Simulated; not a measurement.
# LuBr3: one candidate of a structure search, part 4 of 4

Aim: relax a trial structure of LuBr3 and see where it ends.

DFT PBE, scalar-relativistic, plane waves, PAW. Earlier steps stand in the parts before.

## 5. Changing settings: structure, occupations.width 0.025

The input, input.yaml:

```yaml
crystal:
  lattice:
    - [5.2661752493, 0.0, 0.0]
    - [-2.6330876246, 4.5606415467, 0.0]
    - [0.0, 0.0, 5.4611834771]
  atoms:
    - { symbol: Lu, position: [0.0, 0.0, 0.8219346588] }
    - { symbol: Br, position: [0.3333333333, 0.6666666667, 0.822215341] }
    - { symbol: Br, position: [0.6666666667, 0.3333333333, 0.822215341] }
    - { symbol: Br, position: [0.0, 0.0, 0.3219237392] }
basis:
  ecutwfc: 420
kpoints:
  mp_grid: { grid: [6, 6, 4] }
hamiltonian:
  xc: pbe
scf:
  occupations: { method: gaussian, width: 0.025 }
output:
  forces: true
  eigenvalues: true
  stress: true
```

On the command line:

```console
$ dft run input.yaml --threads 1 --pin off --max-ram 2560MiB --backend cpu --events-out ev --progress --plain --runs-dir out
```

Output (excerpt; [...] marks lines left out):

```text
Warning: RAYON_NUM_THREADS=1 ignored (pool sized by the plan → 1); use --threads N
[...]
Pseudopotentials: kind: paw
Pseudopotential: Lu, paw, valence charge 25, recommended cutoff 420 eV (normal), Lu.paw
Pseudopotential: Br, paw, valence charge 7, recommended cutoff 420 eV (normal), Br.paw
Functional definition: PBE
[...]
Crystal: 4 atoms, lattice volume = 131.162 Å³
[...]
  atom   1  Lu    -0.00000000     0.00000000     0.00076978
  atom   2  Br     0.00000000    -0.00000000    -0.00180285
  atom   3  Br    -0.00000000     0.00000000    -0.00180285
  atom   4  Br     0.00000000     0.00000000     0.00283128
[...]
--- Stress (GPa, compression-positive) ---
        0.017408       0.000000      -0.000000
       -0.000000       0.017408       0.000000
       -0.000000       0.000000      -0.016304
  P = ⅓ Tr σ = 0.0062 GPa (0.062 kbar)
--- Band table (eV; the first three rows and the last of 21) ---
[... band rows left out ...]
[...]
```

Run time: 7.8 s. Hardware: 1 thread of Arm Neoverse V2, shared host; peak memory 0.41 GiB.

```csv
run,ending,energy change,pressure (GPa),gap (eV),force (eV/Å),cycles,time
step 4,converged,0,0.0,2.31,0.00,-,3.1 min
variant,converged,0.0 meV/atom (σ→0),0.0,2.31,0.00,7,7.8 s
```

The changed input (smearing) leaves the energy the same to the digits printed.

## 6. Second relaxation, mesh chosen anew

The input, input.yaml:

```yaml
crystal:
  lattice:
    - [5.2661752493, 0.0, 0.0]
    - [-2.6330876246, 4.5606415467, 0.0]
    - [0.0, 0.0, 5.4611834771]
  atoms:
    - { symbol: Lu, position: [0.0, 0.0, 0.8219346588] }
    - { symbol: Br, position: [0.3333333333, 0.6666666667, 0.822215341] }
    - { symbol: Br, position: [0.6666666667, 0.3333333333, 0.822215341] }
    - { symbol: Br, position: [0.0, 0.0, 0.3219237392] }
basis:
  ecutwfc: 420
kpoints:
  mp_grid: { grid: [6, 6, 6] }
hamiltonian:
  xc: pbe
scf:
  occupations: { method: gaussian, width: 0.02 }
output:
  forces: true
  stress: true
  eigenvalues: true
relax:
  adjacent_minimum: "off"
  f_tol: 0.01
  max_steps: 80
  cell: { stress_tol: 0.05 }
```

On the command line:

```console
$ dft run input.yaml --threads 1 --pin off --max-ram 2560MiB --backend cpu --events-out ev --progress --plain --runs-dir out
```

Output (excerpt; [...] marks lines left out):

```text
Warning: RAYON_NUM_THREADS=1 ignored (pool sized by the plan → 1); use --threads N
[...]
[... 4 set-up lines as earlier in the session ...]
[...]
Crystal: 4 atoms, lattice volume = 131.162 Å³
[...]
  cell:  # Å, volume = 131.1620 Å³
    - [5.266175249314636, -2.886738578911644e-11, 0.0]
    - [-2.633087624632318, 4.560641546701759, 0.0]
    - [0.0, 0.0, 5.4611834771]
  atoms:
    - { symbol: Lu, position: [0.0, 0.0, 0.8219346588] }
    - { symbol: Br, position: [0.33333333333333326, 0.6666666666666669, 0.8222153409999999] }
    - { symbol: Br, position: [0.6666666666666667, 0.3333333333333334, 0.8222153409999999] }
    - { symbol: Br, position: [0.0, 0.0, 0.3219237392] }
```

It took 22 s on 1 thread of Arm Neoverse V2, shared host; peak memory 0.45 GiB.

Step by step:

```
step  energy from step 1 (eV/cell)  largest force component (eV/Å)  pressure (GPa)  volume (Å³)
   1                        0.0000                          0.0028            0.00       131.16
   2                        0.0000                          0.0028            0.00       131.16
```

Step 1 is the start. Step 2 repeats the geometry before it on a plane-wave basis chosen anew for that cell, so its energy need not be comparable with the rows above.

|  | before | after | change |
| --- | --- | --- | --- |
| a (Å) | 5.266 | 5.266 | 0.0 % |
| b (Å) | 5.266 | 5.266 | 0.0 % |
| c (Å) | 5.461 | 5.461 | 0.0 % |
| volume (Å³/atom) | 32.79 | 32.79 | 0.0 % |
| shortest distance (Å) | 2.731 | 2.731 | 0.0 % |
| space group (0.01 Å) | P6/mmm | P6/mmm | same |

## 7. Changing settings: n_extra_bands 4

input.yaml, as its differences from that of step 6:

```diff
@@ -18,10 +18,6 @@
   occupations: { method: gaussian, width: 0.02 }
+  n_extra_bands: 4
 output:
   forces: true
+  eigenvalues: true
   stress: true
-  eigenvalues: true
-relax:
-  adjacent_minimum: "off"
-  f_tol: 0.01
-  max_steps: 80
-  cell: { stress_tol: 0.05 }
```

On the command line:

```console
$ dft run input.yaml --threads 1 --pin off --max-ram 2560MiB --backend cpu --events-out ev --progress --plain --runs-dir out
```

Output (excerpt; [...] marks lines left out):

```text
Warning: RAYON_NUM_THREADS=1 ignored (pool sized by the plan → 1); use --threads N
scf.n_extra_bands = 4 over 23 filled bands (N_el = 46.0): the run solves 27 bands
[...]
[... 4 set-up lines as earlier in the session ...]
[...]
Crystal: 4 atoms, lattice volume = 131.162 Å³
[...]
  atom   1  Lu    -0.00000000     0.00000000     0.00077171
  atom   2  Br    -0.00000000    -0.00000000    -0.00180328
  atom   3  Br     0.00000000     0.00000000    -0.00180328
  atom   4  Br     0.00000000     0.00000000     0.00282929
[...]
--- Stress (GPa, compression-positive) ---
        0.018635      -0.000000      -0.000000
       -0.000000       0.018635       0.000000
       -0.000000       0.000000      -0.030735
  P = ⅓ Tr σ = 0.0022 GPa (0.022 kbar)
--- Band table (eV; the first three rows and the last of 28) ---
[... band rows left out ...]
[...]
```

It took 8.9 s on 1 thread of Arm Neoverse V2, shared host; peak memory 0.43 GiB.

```csv
run,ending,energy change,pressure (GPa),gap (eV),force (eV/Å),cycles,time
step 6,converged,0,0.0,2.31,0.00,-,22 s
variant,converged,0.0 meV/atom,0.0,2.31,0.00,7,8.9 s
```

Same state: the changed band count leaves the energy within 0.5 meV/atom.

## 8. Results

This closing draws on all 4 parts. Changes of volume or cell count from the first structure of part 1.

```
                              quantity                                                                       value
symmetry at the end (tolerance 0.02 Å)                                                space group P6/mmm (No. 191)
                     conventional cell  a = 5.266 Å, b = 5.266 Å, c = 5.461 Å, α = 90.00°, β = 90.00°, γ = 120.00°
                                volume                                                               32.79 Å³/atom
              energy over the elements                                                               -1.53 eV/atom
                       gap on the mesh                                                                     2.31 eV
```

**Reading.** The symmetry goes from space group P6mm (No. 183) to space group P6/mmm (No. 191) (read at 0.02 Å; 0.001 Å gives P6mm (No. 183)), and the volume per atom shrinks by 15.5 % from the first guess. A negative formation energy is needed for stability but isn't enough; other structures and compounds were not set against it here. No finished test with a distortion of lower symmetry is shown, so the end may be a saddle point. These runs have no spin-orbit coupling; with Lu it would split and shift bands. 
